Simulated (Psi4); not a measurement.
**InNH3Cl (SMILES [NH2][InH][Cl]): BLYP/def2-SVPD (core potential)**

Aim: the vertical ionisation energy of InNH3Cl at BLYP/def2-SVPD (core potential), from 2 runs. 

The calculation is run with Psi4 1.11.

2 further runs of the same task are left out: 2 set aside as unsound or not needed.

### 1 The molecule

The species is InNH3Cl (6 atoms), meant as a singlet with charge 0. SMILES: `[NH2][InH][Cl]`. The coordinates come from a PBE0-D4/def2-TZVP relaxation.

Bond lengths: N1–In2 1.995 Å, In2–Cl3 2.339 Å, N1–H4 1.007 Å, N1–H5 1.008 Å, In2–H6 1.693 Å. Angles: N1–In2–Cl3 109.2°, N1–In2–H6 131.5°, Cl3–In2–H6 119.1°, In2–N1–H4 121.6°, In2–N1–H5 118.5°, H4–N1–H5 111.0°.

### 2 A single-point energy at BLYP/def2-SVPD (core potential)

The input, job.in:

```
memory 2200 MB

molecule {
  0 1
  N
  In 1 r2
  Cl 2 r3 1 a3
  H 1 r4 2 a4 3 d4
  H 1 r5 4 a5 2 d5
  H 2 r6 1 a6 4 d6

  r2 = 1.995092
  r3 = 2.338841
  a3 = 109.21054
  r4 = 1.007319
  a4 = 121.55473
  d4 = -161.39576
  r5 = 1.008088
  a5 = 110.99422
  d5 = -146.64709
  r6 = 1.693091
  a6 = 131.52947
  d6 = 23.85832
  symmetry c1
}

set {
  basis                def2-SVPD
  puream               true
  e_convergence        1e-09
  d_convergence        1e-08
  scf_type             pk
  dft_radial_points    99
  dft_spherical_points 590
}

E, wfn = energy("blyp", return_wfn=True)
oeprop(wfn, "WIBERG_LOWDIN_INDICES", "MULLIKEN_CHARGES", "DIPOLE")
print_variables()
```

Run with:

```sh
$ psi4 job.in job.out -n 1
```

job.out:

```text
[...]
    !!!  WARNING: ECP capability is in beta. Please check occupations closely.  !!!
[...]
  Running in c1 symmetry.
[...]
  Nuclear repulsion =  168.696253894361064
[...]
  Multiplicity = 1
[...]
  Nalpha       = 24
  Nbeta        = 24
[...]
    Number of basis functions: 103
[...]
   @RKS iter   1:  -706.10583982684727   -4.36514e-01   1.06144e-02 DIIS/ADIIS
[...]
   @RKS iter  13:  -706.68619488398599   -7.95808e-12   5.78615e-09 DIIS
[...]
    Orbital Energies [Eh]
    ---------------------
    Doubly Occupied:
       1A   -100.686746     2A    -14.018184     3A     -9.150554
       4A     -6.986271     5A     -6.980818     6A     -6.979905
       7A     -4.505957     8A     -2.950014     9A     -2.944223
      10A     -2.940804    11A     -0.766944    12A     -0.737989
      13A     -0.711996    14A     -0.709213    15A     -0.706432
      16A     -0.694013    17A     -0.674490    18A     -0.434808
      19A     -0.406350    20A     -0.316985    21A     -0.293344
      22A     -0.267061    23A     -0.255680    24A     -0.226319
[...]
  @RKS Final Energy:  -706.68619488398599
   => Energetics <=
    Nuclear Repulsion Energy =            168.6962538943610639
    One-Electron Energy =               -1382.5356853321377457
    Two-Electron Energy =                 560.0627292042476029
    DFT Exchange-Correlation Energy =     -52.9094926504568903
    Empirical Dispersion Energy =           0.0000000000000000
    VV10 Nonlocal Energy =                  0.0000000000000000
    Total Energy =                       -706.6861948839859906
[...]
 Multipole Moments:
 ------------------------------------------------------------------------------------
     Multipole            Electronic (a.u.)      Nuclear  (a.u.)        Total (a.u.)
 ------------------------------------------------------------------------------------
 L = 1.  Multiply by 2.5417464519 to convert [e a0] to [Debye]
 Dipole X            :         -0.3131550            0.5619630            0.2488080
 Dipole Y            :         28.3859295          -27.3284358            1.0574937
 Dipole Z            :          5.7617060           -6.3118145           -0.5501086
 Magnitude           :                                                    1.2177101
[...]
  Mulliken Charges: (a.u.)
   Center  Symbol    Alpha    Beta     Spin     Total
       1     N     3.30333  3.30333  0.00000  0.39334
       2    IN    10.25217 10.25217  0.00000  0.49565
       3    CL     8.79440  8.79440  0.00000 -0.58881
       4     H     0.60360  0.60360  0.00000 -0.20720
       5     H     0.58826  0.58826  0.00000 -0.17652
       6     H     0.45824  0.45824  0.00000  0.08353
   Total alpha = 24.00000, Total beta = 24.00000, Total charge =  0.00000
  Wiberg Bond Indices using Orthogonal Lowdin Orbitals:
[...]
```

It took 13 s on 1 thread of Intel Xeon 6975P-C (Granite Rapids), shared host; peak memory 0.86 GiB.

### 3 The doublet cation: energy and gradient at UBLYP/def2-SVPD (core potential)

The input, clh3inn.xyz:

```xyz
6
ClH3InN
N     -1.020800     0.188100    -0.504100
In     0.792100     0.148600     0.327900
Cl     0.990800    -1.771000     1.649200
H     -1.219400     0.761400    -1.308200
H     -1.558200    -0.664500    -0.526800
H      2.057500     1.273400     0.315800
```

The input, clh3inn_ase.py:

```python
import numpy as np
from ase.calculators.psi4 import Psi4
from ase.io import read

atoms = read('clh3inn.xyz')
calc = Psi4(atoms=atoms, method='blyp', basis='def2-SVPD', memory='2200MB', num_threads=1, charge=1, multiplicity=2, label='psi4-calc', reference='uks')
calc.psi4.set_options({'puream': True, 'e_convergence': 1e-09, 'd_convergence': 1e-08, 'scf_type': 'pk', 'dft_radial_points': 99, 'dft_spherical_points': 590, 'maxiter': 100})
atoms.calc = calc

forces = atoms.get_forces()
print(f'energy: {atoms.get_potential_energy():.6f} eV')
print('forces / eV A^-1')
print(np.round(forces, 5))
```

Run with:

```sh
$ python clh3inn_ase.py
```

psi4-calc.dat:

```text
[...]
    !!!  WARNING: ECP capability is in beta. Please check occupations closely.  !!!
[...]
  Running in c1 symmetry.
[...]
  Nuclear repulsion =  168.696243349093265
[...]
  Multiplicity = 2
[...]
  Nalpha       = 24
  Nbeta        = 23
[...]
    Number of basis functions: 103
[...]
   @UKS iter   1:  -705.67978010357001   -1.62036e-02   1.06732e-02 ADIIS/DIIS
[...]
   @UKS iter  21:  -706.34240408514302   -4.71459e-10   7.72774e-09 DIIS
[...]
   @S^2 Observed:                7.553822294E-01
[...]
    Orbital Energies [Eh]
    ---------------------
    Alpha Occupied:
       1A   -100.921496     2A    -14.309414     3A     -9.383873
       4A     -7.219126     5A     -7.217923     6A     -7.211432
       7A     -4.726978     8A     -3.170796     9A     -3.164857
      10A     -3.162444    11A     -1.038872    12A     -0.961776
      13A     -0.932756    14A     -0.929495    15A     -0.927267
      16A     -0.924281    17A     -0.899880    18A     -0.696402
      19A     -0.642398    20A     -0.546840    21A     -0.525345
      22A     -0.503459    23A     -0.488446    24A     -0.472386
    Alpha Virtual:
      25A     -0.278965    26A     -0.265544    27A     -0.201091
[...]
  @UKS Final Energy:  -706.34240408514302
   => Energetics <=
    Nuclear Repulsion Energy =            168.6962433490932654
    One-Electron Energy =               -1371.4144757518129154
    Two-Electron Energy =                 549.0020874584740795
    DFT Exchange-Correlation Energy =     -52.6262591408974743
    Empirical Dispersion Energy =           0.0000000000000000
    VV10 Nonlocal Energy =                  0.0000000000000000
    Total Energy =                       -706.3424040851430163
[...]
 Multipole Moments:
 ------------------------------------------------------------------------------------
     Multipole            Electronic (a.u.)      Nuclear  (a.u.)        Total (a.u.)
 ------------------------------------------------------------------------------------
 L = 1.  Multiply by 2.5417464519 to convert [e a0] to [Debye]
 Dipole X            :         10.5405109          -11.7325688           -1.1920579
 Dipole Y            :         24.3471537          -23.7233162            0.6238376
 Dipole Z            :        -10.5711295            9.3032015           -1.2679280
 Magnitude           :                                                    1.8487338
[...]
  -Total Gradient:
     Atom            X                  Y                   Z
    ------   -----------------  -----------------  -----------------
       1        0.022186654450     0.002271387611     0.008831555949
       2       -0.047313255386    -0.018199944474    -0.017788181573
       3        0.001187801395     0.016918875933    -0.009179931093
       4        0.008900102295    -0.013625237032     0.015185860906
       5        0.016792377041     0.015004549852     0.000337390354
       6       -0.001770894593    -0.002357979048     0.002632655799
[...]
```

On the terminal:

```text
energy: -19220.555823 eV
forces / eV A^-1
[[-1.14088 -0.1168  -0.45414]
 [ 2.43295  0.93588  0.91471]
 [-0.06108 -0.87     0.47205]
 [-0.45766  0.70064 -0.78089]
 [-0.8635  -0.77156 -0.01735]
 [ 0.09106  0.12125 -0.13538]]
```

It took 33 s on 1 thread of Intel Xeon 6975P-C (Granite Rapids), shared host; peak memory 0.87 GiB.

### 4 Outcome

At BLYP/def2-SVPD (core potential):

| quantity | value |
| --- | --- |
| singlet InNH3Cl: total energy | -706.68619 Eh |
| singlet InNH3Cl: dipole moment | 3.10 D |
| singlet InNH3Cl: HOMO energy | -6.16 eV |
| singlet InNH3Cl: LUMO energy | -2.01 eV |
| singlet InNH3Cl: HOMO–LUMO gap | 4.15 eV |
| doublet cation: total energy | -706.34240 Eh |
| doublet cation: HOMO energy (highest over α and β) | -12.68 eV |
| doublet cation: LUMO energy (lowest over α and β) | -12.46 eV |
| doublet cation: ⟨S²⟩ | 0.755 |
| doublet cation: largest force on an atom | 2.763 eV/Å |
| vertical ionisation energy (to the doublet cation) | 9.355 eV |

What this shows: Removing an electron at fixed nuclei costs 9.36 eV (216 kcal/mol). −ε(HOMO) before ionisation, 6.16 eV, is 3.20 eV below this ionisation energy.
